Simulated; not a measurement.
# ScAs3W: a trial structure relaxed

Where does this trial cell of ScAs3W go when cell and atoms are let free?

Method: DFT PBE, scalar-relativistic, plane waves, PAW.

2 further runs of the same task are left out: 1 that didn't finish, 1 set aside as unsound or not needed.

**1. The system as given**

The structure is cubic, space group Pm-3m (No. 221). Conventional cell: a = 4.609 Å, b = 4.609 Å, c = 4.609 Å, α = 90.00°, β = 90.00°, γ = 90.00°. Sc (site symmetry m-3m) has 12 As at 3.26 Å as nearest neighbours. As (site symmetry 4/mmm) is surrounded by 2 W at 2.30 Å and 4 Sc at 3.26 Å. W (site symmetry m-3m) has 6 As at 2.30 Å as nearest neighbours.

As a file:

```cif
data_structure
_symmetry_space_group_name_H-M 'Pm-3m'
_symmetry_Int_Tables_number 221
_cell_length_a 4.6091
_cell_length_b 4.6091
_cell_length_c 4.6091
_cell_angle_alpha 90.000
_cell_angle_beta 90.000
_cell_angle_gamma 90.000
_cell_volume 97.92
loop_
_atom_site_label
_atom_site_type_symbol
_atom_site_symmetry_multiplicity
_atom_site_Wyckoff_symbol
_atom_site_fract_x
_atom_site_fract_y
_atom_site_fract_z
_atom_site_occupancy
Sc1 Sc 1 a 0.00000 0.00000 0.00000 1
As1 As 3 c 0.00000 0.50000 0.50000 1
W1 W 1 b 0.50000 0.50000 0.50000 1
```

Recipe of the guess: species swapped into a database cell of ErBPd3 (Pm-3m, No. 221), with Sc on the Er sites, W on the B sites and As on the Pd sites. The dimensions are guesses.

**2. A first look at the guess**

Contents of input.yaml:

```yaml
crystal:
  lattice:
    - [4.6091205, 0.0, 0.0]
    - [0.0, 4.6091205, 0.0]
    - [0.0, 0.0, 4.6091205]
  atoms:
    - { symbol: Sc, position: [0.0, 0.0, 0.0] }
    - { symbol: As, position: [0.0, 0.5, 0.5] }
    - { symbol: As, position: [0.5, 0.0, 0.5] }
    - { symbol: As, position: [0.5, 0.5, 0.0] }
    - { symbol: W, position: [0.5, 0.5, 0.5] }
basis:
  ecutwfc: 420
kpoints:
  mp_grid: { grid: [4, 4, 4] }
hamiltonian:
  xc: pbe
scf:
  occupations: { method: gaussian, width: 0.1 }
  lower_state_search: "off"
output:
  forces: true
  stress: true
  eigenvalues: true
```

The run is started by

```bash
dft run input.yaml --threads 1 --pin off --max-ram 2048MiB --backend cpu --events-out ev --progress --plain --runs-dir out
```

Standard output, cut to the lines that bear on the results:

```text
[...]
SCF converged after 7 iterations
Free energy (F): -27086.215709 eV
[...]
E sigma→0 (E₀):  -27086.199517 eV
Entropy (-TS):   -0.032384 eV (-6.477 meV/atom)
Fermi energy:    13.720665 eV
[...]
--- Forces (eV/Å), atoms counted from 1 ---
  atom   1  Sc    -0.00000000    -0.00000000    -0.00000000
  atom   2  As     0.00000000     0.00000000    -0.00000000
  atom   3  As     0.00000000    -0.00000000     0.00000000
  atom   4  As    -0.00000000    -0.00000000     0.00000000
  atom   5  W      0.00000000     0.00000000     0.00000000
[...]
--- Stress (GPa, compression-positive) ---
       23.431860      -0.000000       0.000000
       -0.000000      23.431860       0.000000
        0.000000       0.000000      23.431860
  P = ⅓ Tr σ = 23.4319 GPa (234.319 kbar)
--- Band table (eV; the first three rows and the last of 10) ---
[...]
```

Run time: 2.3 s. Hardware: 1 thread of Arm Neoverse V2, shared host; peak memory 0.37 GiB.

The probe gives pressure 23.4 GPa, largest force 0.00 eV/Å, gap on this mesh none (metal). A guess like this is first relaxed loosely on the coarse mesh.

**3. Coarse relaxation**

Edit input.yaml of step 2 so:

```diff
@@ -24 +24,6 @@
   eigenvalues: true
+relax:
+  adjacent_minimum: "off"
+  f_tol: 0.04
+  max_steps: 70
+  cell: { stress_tol: 0.4 }
```

The run is started by

```bash
dft run input.yaml --threads 1 --pin off --max-ram 2048MiB --backend cpu --events-out ev --progress --plain --runs-dir out
```

Standard output:

```text
Warning: RAYON_NUM_THREADS=1 ignored (pool sized by the plan → 1); use --threads N
Engine: dft, aarch64-unknown-linux-gnu
Pseudopotentials: kind: paw
Pseudopotential: Sc, paw, valence charge 11, recommended cutoff 420 eV (normal), Sc.paw
Pseudopotential: As, paw, valence charge 15, recommended cutoff 420 eV (normal), As.paw
Pseudopotential: W, paw, valence charge 14, recommended cutoff 420 eV (normal), W.paw
Functional definition: PBE
  parameter kappa = 0.804
  parameter beta = 0.06672455060314922
  exchange = pbe_x(kappa = kappa, mu = beta*pi^2/3)
  correlation = pbe_c(beta = beta)
Crystal: 5 atoms, lattice volume = 97.916 Å³
Basis set: ecut = 420 eV, 1935 PW (Γ), exchange–correlation on 64×64×64 points (8 copies of the dense FFT grid, shifted against one another)
Bands: 42, of which v1, the nominal top of the filled ones, is band 35 counted from 1 (34 counted from 0)
Symmetry: 48 space group operations
Space group: Pm-3m (ITA 221), of the structure as read, at distance tolerance 4.6e-5 Å
k-points: 10 of 64
Non-local potential: Sc, projectors of the file, l = 0: 3, l = 1: 2, l = 2: 3, l = 3: 1
Non-local potential: As, projectors of the file, l = 0: 2, l = 1: 2, l = 2: 3, l = 3: 1
Non-local potential: W, projectors of the file, l = 0: 3, l = 1: 2, l = 2: 2, l = 3: 1
PAW form: soft (Blöchl's): semilocal exchange-correlation on the pseudo side does not see the compensation charge
PAW one-centre angular grid: Sc, 590 points (default); XC on 64 Gauss nodes
PAW one-centre angular grid: As, 590 points (default); XC on 64 Gauss nodes
PAW one-centre angular grid: W, 590 points (default); XC on 64 Gauss nodes
Initial density: superposition of atomic densities (neutral atoms: chi_scale 0, normalization atom), corrected by the library's trained network
Initial wavefunctions: pseudopotential atomic-orbital guess
Functional: x = pbe(κ = 0.804, μ = 0.2195149727645171), c = pbe(β = 0.06672455060314922)
SCF iter   1: F=—  HF=-27086.219680 eV  |F-HF|=—  |Δ(HF+E_count)|=         —  Δρ=5.42e-3  dr2=2.73e-2  ethr=1.77e-3  ⟨swp⟩=6.1  Hψ=1430  notcnv=0
preconditioner: auto → Kerker (q_TF=auto, 2.580 Å⁻¹)  [metal: Δε(μ)=0.028 eV  Ē_g=6.820 eV  σ=0.100 eV  W_gap=0.15  n_scr=26 (ndim 8)  ℏωp=18.4 eV  f_vac=0.000  D(μ)=6.42/eV (n_scr^D=80)]
SCF iter   2: F=—  HF=-27086.218528 eV  |F-HF|=—  |Δ(HF+E_count)|=   1.15e-3  Δρ=3.43e-3  dr2=1.37e-2  ethr=3.90e-5  ⟨swp⟩=1.9  Hψ=534  notcnv=0
preconditioner: auto → Resta (q_TF=auto, 2.580 Å⁻¹)  ε∞=8.1  [insulator: Δε(μ)=0.186 eV  Ē_g=6.879 eV  σ=0.100 eV  W_gap=0.51  n_scr=26 (ndim 8)  ℏωp=18.4 eV  f_vac=0.000  D(μ)=6.45/eV (n_scr^D=80)  ε∞_Penn≈8.1]
SCF iter   3: F=—  HF=-27086.215939 eV  |F-HF|=—  |Δ(HF+E_count)|=   2.59e-3  Δρ=5.21e-4  dr2=2.46e-4  ethr=1.96e-5  ⟨swp⟩=2.1  Hψ=553  notcnv=0
SCF iter   4: F=—  HF=-27086.215744 eV  |F-HF|=—  |Δ(HF+E_count)|=   1.94e-4  Δρ=3.05e-4  dr2=6.49e-5  ethr=3.51e-7  ⟨swp⟩=2.0  Hψ=708  notcnv=0
SCF iter   5: F=—  HF=-27086.215707 eV  |F-HF|=—  |Δ(HF+E_count)|=   3.70e-5  Δρ=1.24e-4  dr2=1.62e-5  ethr=9.28e-8  ⟨swp⟩=2.1  Hψ=687  notcnv=0
SCF iter   6: F=—  HF=-27086.215709 eV  |F-HF|=—  |Δ(HF+E_count)|=   1.35e-6  Δρ=2.76e-5  dr2=9.80e-7  ethr=2.32e-8  ⟨swp⟩=2.3  Hψ=515  notcnv=0
SCF iter   7: F=-27086.215709 eV  HF=-27086.215709 eV  |F-HF|=1.43e-8  |Δ(HF+E_count)|=   9.28e-8  Δρ=6.20e-6  dr2=4.14e-8  ethr=1.43e-10  ⟨swp⟩=6.0  Hψ=1800  notcnv=0
SCF 1 converged in 7 iterations: F = -27086.215709 eV  dr2 = 4.14e-8
relax step   1: F+E_penalty+E_count = -27086.21570879 eV  Δ(F+E_penalty+E_count) = +0.000e0 eV  max|allowed force component| = 3.166e-29 eV/Å  Δτ_max = 0.0000 Å  P = +23.432 GPa  Ω = 97.916 Å³  (7 SCF iters, dr2 threshold 1.00e-7 eV, accepted)
Crystal: 5 atoms, lattice volume = 112.946 Å³
Basis set: ecut = 420 eV, 2205 PW (Γ), exchange–correlation on 64×64×64 points (8 copies of the dense FFT grid, shifted against one another)
Initial density: handed on by an earlier stage of this run
Initial wavefunctions: those handed on with the density
iter 1 solved again at ethr=6.49e-4 eV; its pass at ethr=3.10e-3 eV (dr2=4.54e-1 eV) is discarded
SCF iter   1: F=—  HF=-27087.433164 eV  |F-HF|=—  |Δ(HF+E_count)|=         —  Δρ=1.29e-2  dr2=4.52e-1  ethr=6.49e-4  ⟨swp⟩=1.0  Hψ=2164  notcnv=0
preconditioner: auto → Kerker (q_TF=auto, 2.519 Å⁻¹)  [metal: Δε(μ)=0.103 eV  Ē_g=6.211 eV  σ=0.100 eV  W_gap=0.43  n_scr=26 (ndim 8)  ℏωp=17.1 eV  f_vac=0.000  D(μ)=4.29/eV (n_scr^D=32)]
SCF iter   2: F=—  HF=-27087.378135 eV  |F-HF|=—  |Δ(HF+E_count)|=   5.50e-2  Δρ=6.61e-3  dr2=1.23e-1  ethr=6.46e-4  ⟨swp⟩=2.0  Hψ=512  notcnv=0
SCF iter   3: F=—  HF=-27087.359170 eV  |F-HF|=—  |Δ(HF+E_count)|=   1.90e-2  Δρ=1.38e-3  dr2=2.12e-3  ethr=1.75e-4  ⟨swp⟩=2.0  Hψ=547  notcnv=0
SCF iter   4: F=—  HF=-27087.358916 eV  |F-HF|=—  |Δ(HF+E_count)|=   2.54e-4  Δρ=5.70e-4  dr2=5.25e-4  ethr=3.02e-6  ⟨swp⟩=2.0  Hψ=754  notcnv=0
SCF iter   5: F=—  HF=-27087.358517 eV  |F-HF|=—  |Δ(HF+E_count)|=   3.98e-4  Δρ=2.75e-4  dr2=1.79e-4  ethr=7.49e-7  ⟨swp⟩=2.0  Hψ=740  notcnv=0
SCF iter   6: F=—  HF=-27087.358587 eV  |F-HF|=—  |Δ(HF+E_count)|=   7.00e-5  Δρ=1.34e-4  dr2=3.53e-5  ethr=2.55e-7  ⟨swp⟩=2.0  Hψ=718  notcnv=0
SCF iter   7: F=—  HF=-27087.358586 eV  |F-HF|=—  |Δ(HF+E_count)|=   1.52e-6  Δρ=3.09e-5  dr2=1.77e-6  ethr=5.05e-8  ⟨swp⟩=2.0  Hψ=485  notcnv=0
SCF iter   8: F=-27087.358585 eV  HF=-27087.358585 eV  |F-HF|=1.48e-7  |Δ(HF+E_count)|=   5.01e-7  Δρ=8.55e-6  dr2=1.54e-7  ethr=7.14e-10  ⟨swp⟩=6.9  Hψ=1911  notcnv=0
SCF 2 converged in 8 iterations: F = -27087.358585 eV  dr2 = 1.54e-7
relax step   2: F+E_penalty+E_count = -27087.35858495 eV  Δ(F+E_penalty+E_count) = -1.143e0 eV  max|allowed force component| = 8.541e-29 eV/Å  Δτ_max = 0.0000 Å  P = +3.232 GPa  Ω = 112.946 Å³  energy of the carried Pulay correction = -3.041e-3 eV  (8 SCF iters, dr2 threshold 5.00e-7 eV, accepted)
Crystal: 5 atoms, lattice volume = 115.786 Å³
Basis set: ecut = 420 eV, 2301 PW (Γ), exchange–correlation on 64×64×64 points (8 copies of the dense FFT grid, shifted against one another)
iter 1 solved again at ethr=1.59e-5 eV; its pass at ethr=3.10e-3 eV (dr2=1.11e-2 eV) is discarded
SCF iter   1: F=—  HF=-27087.393808 eV  |F-HF|=—  |Δ(HF+E_count)|=         —  Δρ=1.85e-3  dr2=9.25e-3  ethr=1.59e-5  ⟨swp⟩=1.7  Hψ=2000  notcnv=0
preconditioner: auto → Kerker (q_TF=auto, 2.509 Å⁻¹)  [metal: Δε(μ)=0.051 eV  Ē_g=6.053 eV  σ=0.100 eV  W_gap=0.28  n_scr=26 (ndim 8)  ℏωp=16.9 eV  f_vac=0.000  D(μ)=5.56/eV (n_scr^D=56)]
SCF iter   2: F=—  HF=-27087.392754 eV  |F-HF|=—  |Δ(HF+E_count)|=   1.05e-3  Δρ=9.24e-4  dr2=2.37e-3  ethr=1.32e-5  ⟨swp⟩=1.7  Hψ=438  notcnv=0
SCF iter   3: F=—  HF=-27087.392363 eV  |F-HF|=—  |Δ(HF+E_count)|=   3.91e-4  Δρ=1.69e-4  dr2=3.91e-5  ethr=3.39e-6  ⟨swp⟩=2.0  Hψ=502  notcnv=0
SCF iter   4: F=—  HF=-27087.392525 eV  |F-HF|=—  |Δ(HF+E_count)|=   1.62e-4  Δρ=7.27e-5  dr2=1.01e-5  ethr=5.58e-8  ⟨swp⟩=2.0  Hψ=751  notcnv=0
SCF iter   5: F=—  HF=-27087.392510 eV  |F-HF|=—  |Δ(HF+E_count)|=   1.52e-5  Δρ=3.91e-5  dr2=2.72e-6  ethr=1.44e-8  ⟨swp⟩=2.0  Hψ=716  notcnv=0
SCF iter   6: F=—  HF=-27087.392510 eV  |F-HF|=—  |Δ(HF+E_count)|=   2.69e-7  Δρ=1.10e-5  dr2=1.46e-7  ethr=7.14e-10  ⟨swp⟩=4.1  Hψ=2008  notcnv=0
SCF iter   7: F=-27087.392510 eV  HF=-27087.392510 eV  |F-HF|=1.64e-8  |Δ(HF+E_count)|=   3.76e-7  Δρ=3.02e-6  dr2=1.34e-8  ethr=2.08e-10  ⟨swp⟩=4.5  Hψ=1456  notcnv=0
the search or the solves at the SCF's close seem to have found levels that the self-consistency loop had missed (the run counts 1). By its estimate they hold under 1e-12 electrons; where the run keeps them, the occupations were computed again with them
SCF 3 converged in 7 iterations: F = -27087.392510 eV  dr2 = 1.34e-8
relax step   3: F+E_penalty+E_count = -27087.39250993 eV  Δ(F+E_penalty+E_count) = -3.392e-2 eV  max|allowed force component| = 3.182e-30 eV/Å  Δτ_max = 0.0000 Å  P = +0.708 GPa  Ω = 115.786 Å³  energy of the carried Pulay correction = -3.568e-3 eV  (7 SCF iters, dr2 threshold 5.00e-7 eV, accepted)
Crystal: 5 atoms, lattice volume = 116.609 Å³
iter 1 solved again at ethr=1.15e-6 eV; its pass at ethr=3.10e-3 eV (dr2=8.02e-4 eV) is discarded
SCF iter   1: F=—  HF=-27087.394199 eV  |F-HF|=—  |Δ(HF+E_count)|=         —  Δρ=5.10e-4  dr2=7.01e-4  ethr=1.15e-6  ⟨swp⟩=2.0  Hψ=1851  notcnv=0
preconditioner: auto → Kerker (q_TF=auto, 2.506 Å⁻¹)  [metal: Δε(μ)=0.040 eV  Ē_g=6.014 eV  σ=0.100 eV  W_gap=0.22  n_scr=26 (ndim 8)  ℏωp=16.8 eV  f_vac=0.000  D(μ)=5.66/eV (n_scr^D=56)]
SCF iter   2: F=—  HF=-27087.394120 eV  |F-HF|=—  |Δ(HF+E_count)|=   7.89e-5  Δρ=2.53e-4  dr2=1.78e-4  ethr=1.00e-6  ⟨swp⟩=1.8  Hψ=439  notcnv=0
SCF iter   3: F=—  HF=-27087.394258 eV  |F-HF|=—  |Δ(HF+E_count)|=   1.38e-4  Δρ=4.59e-5  dr2=3.15e-6  ethr=2.54e-7  ⟨swp⟩=2.0  Hψ=498  notcnv=0
SCF iter   4: F=—  HF=-27087.394258 eV  |F-HF|=—  |Δ(HF+E_count)|=   1.42e-8  Δρ=1.52e-5  dr2=3.77e-7  ethr=4.50e-9  ⟨swp⟩=2.0  Hψ=766  notcnv=0
iter 5 did not close the SCF: its close was put off for the readings that it lacked (scf_convergence_deferred on its scf_iter line)
SCF iter   5: F=-27087.394257 eV  HF=-27087.394257 eV  |F-HF|=1.29e-8  |Δ(HF+E_count)|=   3.89e-7  Δρ=9.68e-6  dr2=1.71e-7  ethr=5.39e-10  ⟨swp⟩=2.0  Hψ=719  notcnv=0
SCF iter   6: F=-27087.394257 eV  HF=-27087.394257 eV  |F-HF|=2.36e-9  |Δ(HF+E_count)|=   2.03e-8  Δρ=2.88e-6  dr2=1.23e-8  ethr=2.45e-10  ⟨swp⟩=3.0  Hψ=1460  notcnv=0
SCF 4 converged in 6 iterations: F = -27087.394257 eV  dr2 = 1.23e-8
relax step   4: F+E_penalty+E_count = -27087.39425723 eV  Δ(F+E_penalty+E_count) = -1.747e-3 eV  max|allowed force component| = 1.764e-29 eV/Å  Δτ_max = 0.0000 Å  P = +0.034 GPa  Ω = 116.609 Å³  energy of the carried Pulay correction = -3.718e-3 eV  (6 SCF iters, dr2 threshold 5.00e-7 eV, accepted)
Basis set: ecut = 420 eV, 2301 PW (Γ), exchange–correlation on 72×72×72 points (8 copies of the dense FFT grid, shifted against one another)
Initial wavefunctions: pseudopotential atomic-orbital guess (no wavefunctions were taken with the density)
iter 1 solved again at ethr=2.24e-7 eV; its pass at ethr=3.10e-3 eV (dr2=1.57e-4 eV) is discarded
SCF iter   1: F=—  HF=-27087.399392 eV  |F-HF|=—  |Δ(HF+E_count)|=         —  Δρ=2.76e-4  dr2=8.81e-6  ethr=2.24e-7  ⟨swp⟩=3.0  Hψ=2401  notcnv=0
preconditioner: auto → Kerker (q_TF=auto, 2.506 Å⁻¹)  [metal: Δε(μ)=0.037 eV  Ē_g=6.011 eV  σ=0.100 eV  W_gap=0.20  n_scr=26 (ndim 8)  ℏωp=16.8 eV  f_vac=0.000  D(μ)=5.68/eV (n_scr^D=56)]
SCF iter   2: F=—  HF=-27087.399529 eV  |F-HF|=—  |Δ(HF+E_count)|=   1.37e-4  Δρ=1.46e-4  dr2=2.77e-6  ethr=1.26e-8  ⟨swp⟩=2.2  Hψ=719  notcnv=0
SCF iter   3: F=—  HF=-27087.399579 eV  |F-HF|=—  |Δ(HF+E_count)|=   5.03e-5  Δρ=2.24e-5  dr2=9.34e-8  ethr=3.96e-9  ⟨swp⟩=2.0  Hψ=772  notcnv=0
SCF iter   4: F=—  HF=-27087.399580 eV  |F-HF|=—  |Δ(HF+E_count)|=   7.51e-7  Δρ=4.32e-6  dr2=9.65e-9  ethr=1.33e-10  ⟨swp⟩=2.0  Hψ=722  notcnv=0
iter 5 did not close the SCF: its close was put off for the readings that it lacked (scf_convergence_deferred on its scf_iter line)
SCF iter   5: F=-27087.399580 eV  HF=-27087.399580 eV  |F-HF|=2.07e-10  |Δ(HF+E_count)|=   1.10e-8  Δρ=6.46e-7  dr2=3.55e-10  ethr=1.38e-11  ⟨swp⟩=3.0  Hψ=766  notcnv=0
SCF iter   6: F=-27087.399580 eV  HF=-27087.399580 eV  |F-HF|=2.18e-11  |Δ(HF+E_count)|=  3.06e-10  Δρ=1.42e-7  dr2=2.96e-11  ethr=1.00e-12  ⟨swp⟩=1.1  Hψ=1185  notcnv=0
SCF 5 converged in 6 iterations: F = -27087.399580 eV  dr2 = 2.96e-11
relax step   5: F+E_penalty+E_count = -27087.39958010 eV  Δ(F+E_penalty+E_count) = -5.323e-3 eV  max|allowed force component| = 1.221e-29 eV/Å  Δτ_max = 0.0000 Å  P = +0.079 GPa  Ω = 116.609 Å³  stress off target by 7.87e-2 GPa  SCF on the basis re-selected at this cell (its energy is not comparable with the rows above)  (6 SCF iters)
basis re-selected at this cell: Δ(F+E_penalty+E_count) = -5.323e-3 eV, ΔP = +0.044 GPa vs the last step (what re-selecting the basis moved, of the pressure what is left beyond the Pulay correction that the steps carried, after the strain that the cell walked since its last selection, with what the two solves' SCF thresholds leave and, on support functions, any second-order correction that the steps lacked; it is no measure of the basis error at this ecutwfc). The dense FFT grid was sized anew with the basis: this SCF ran on 36×36×36 points, the steps before it on 32×32×32, so part of this shift can come from that change (see relax.cell in the input reference). This SCF's stress stands 7.87e-2 GPa from its target on what of the cell is left free (relax.cell.stress_tol is 4.00e-1 GPa) and its largest allowed force component is 1.22e-29 eV/Å (relax.f_tol is 4.00e-2 eV/Å): within both
SCF converged after 6 iterations
Free energy (F): -27087.399580 eV
Harris-Foulkes:  -27087.399580 eV  (|F-HF|=2.18e-11)
Internal energy: -27087.371168 eV  (E = F + TS)
E sigma→0 (E₀):  -27087.385374 eV
Entropy (-TS):   -0.028412 eV (-5.682 meV/atom)
Fermi energy:    10.839699 eV
--- Per-component energies (eV) ---
  E_band       = -1096.874707
  E_kinetic    = 1018.001728
  E_local      = -7657.740217  (includes V_loc(G=0)·N_el)
  E_nonlocal   = -1927.310354
  E_hartree    = 3808.671949
  E_xc         = -607.317132
  E_vxc        = -603.451287  (∫ρ·V_xc dr)
  E_paw        = -15022.838858  (= ΣΔE_a)
  E_vpaw       = 456.281495  (= ΣTr[D̂ρ^β])
  E_aug_tail   = -0.000023  (compensation charges beyond the density's cutoff)
  E_ewald      = -6698.838262
  E_smearing   = -0.028412  (= −TS)
  E_closure    = 0.000000  (closes the sum)
  Σ components = -27087.399580   (vs F -27087.399580, Δ=0.00e0)
--- Forces (eV/Å), atoms counted from 1 ---
  atom   1  Sc     0.00000000    -0.00000000     0.00000000
  atom   2  As    -0.00000000    -0.00000000     0.00000000
  atom   3  As    -0.00000000     0.00000000     0.00000000
  atom   4  As    -0.00000000     0.00000000     0.00000000
  atom   5  W     -0.00000000    -0.00000000    -0.00000000
  max |Σ_I F_I| component: 1.26e-29 eV/Å
--- Stress (GPa, compression-positive) ---
        0.078721      -0.000000      -0.000000
       -0.000000       0.078721       0.000000
       -0.000000       0.000000       0.078721
  P = ⅓ Tr σ = 0.0787 GPa (0.787 kbar)
--- Band table (eV; the first three rows and the last of 10) ---
  k-point 0: bands = ["-63.7792", "-40.3072", "-28.1071", "-28.1071", "-28.1071", "-24.9005", "-24.9005", "-24.9005", "-24.8998", "-24.8998", "-24.8941", "-24.8508", "-24.8506", "-24.8506", "-24.8402", "-24.8402", "-24.8402", "-24.8271", "-24.8271", "-24.8271", "-18.8901", "-18.8901", "-18.8901", "-2.1058", "0.1633", "0.1633", "6.8312", "6.8312", "6.8312", "9.1237", "9.1237", "9.1237", "10.3072", "10.3072", "10.3072", "10.8107", "10.8107", "10.8776", "11.5353", "11.5353", "11.5353", "11.5878"]
  k-point 1: bands = ["-63.7791", "-40.3072", "-28.1265", "-28.1078", "-28.1078", "-24.9005", "-24.9005", "-24.9005", "-24.8998", "-24.8991", "-24.8948", "-24.8508", "-24.8506", "-24.8403", "-24.8378", "-24.8378", "-24.8284", "-24.8284", "-24.8271", "-24.8264", "-18.8911", "-18.8900", "-18.8900", "-1.8227", "0.1021", "0.1966", "6.1146", "6.9315", "6.9315", "8.1852", "8.1852", "9.1170", "9.1935", "9.1986", "10.8222", "10.8222", "11.2096", "11.4816", "11.8444", "11.8959", "11.8959", "12.0555"]
  k-point 2: bands = ["-63.7790", "-40.3072", "-28.1456", "-28.1084", "-28.1084", "-24.9005", "-24.9005", "-24.9005", "-24.8997", "-24.8979", "-24.8959", "-24.8508", "-24.8506", "-24.8403", "-24.8337", "-24.8337", "-24.8312", "-24.8312", "-24.8271", "-24.8025", "-18.8921", "-18.8899", "-18.8899", "-1.4513", "-0.0475", "0.2308", "5.6290", "7.2821", "7.2821", "7.3812", "7.3812", "7.9156", "8.6645", "9.2700", "10.7810", "10.7810", "11.3686", "11.5920", "12.2153", "12.5963", "12.6675", "12.6964"]
  k-point 9: bands = ["-63.7788", "-40.3071", "-28.1481", "-28.1481", "-28.1481", "-24.9026", "-24.8994", "-24.8994", "-24.8980", "-24.8980", "-24.8980", "-24.8340", "-24.8340", "-24.8340", "-24.8319", "-24.8319", "-24.8319", "-24.7989", "-24.7989", "-24.7989", "-18.8917", "-18.8917", "-18.8917", "0.2365", "0.2365", "0.2365", "3.8865", "5.6106", "5.6106", "5.6106", "6.2360", "6.2360", "10.8203", "11.6362", "11.6362", "11.6362", "11.6842", "11.6842", "12.0687", "12.0687", "12.0687", "12.4633"]
--- Relaxed structure (4 steps of the walk, 4 accepted, 1 SCFs on fresh bases) ---
  F+E_penalty+E_count = -27087.39958010 eV   max|allowed force component| = 1.221e-29 eV/Å   (the final SCF, on the basis selected at the relaxed cell)
  cell:  # Å, volume = 116.6090 Å³
    - [4.88551899972361, -2.3833383061792047e-33, -2.5037089277034066e-33]
    - [-2.575931300617928e-33, 4.885518999723612, 0.0]
    - [-2.69630192214213e-33, 0.0, 4.885518999723612]
  atoms:
    - { symbol: Sc, position: [-6.102379379352942e-35, 2.2633646770781185e-36, 1.3928398012590092e-36] }
    - { symbol: As, position: [6.877146518728006e-36, 0.5, 0.5] }
    - { symbol: As, position: [0.5, -1.98044409240549e-36, 0.5] }
    - { symbol: As, position: [0.5, 0.5, -1.218734826101048e-36] }
    - { symbol: W, position: [0.5, 0.5, 0.5] }
```

It took 13 s on 1 thread of Arm Neoverse V2, shared host; peak memory 0.41 GiB.

Relaxation path:

```csv
step,E - E(step 1) (eV/cell),largest force component (eV/Å),pressure (GPa),volume (Å³)
1,0.0000,0.0000,23.43,97.92
2,-1.1429,0.0000,3.23,112.95
3,-1.1768,0.0000,0.71,115.79
4,-1.1785,0.0000,0.03,116.61
5,-1.1839,0.0000,0.08,116.61
```

Step 1 is the start. Step 5 repeats the geometry before it on a plane-wave basis chosen anew for that cell, so its energy need not be comparable with the rows above.

|  | before | after | change |
| --- | --- | --- | --- |
| a (Å) | 4.609 | 4.886 | +6.0 % |
| b (Å) | 4.609 | 4.886 | +6.0 % |
| c (Å) | 4.609 | 4.886 | +6.0 % |
| volume (Å³/atom) | 19.58 | 23.32 | +19.1 % |
| shortest distance (Å) | 2.305 | 2.443 | +6.0 % |
| space group (0.01 Å) | Pm-3m | Pm-3m | same |

The run keeps the 48 symmetry operations of the start, so it could not have lowered the symmetry.

(Part 1 of 3 ends here.)
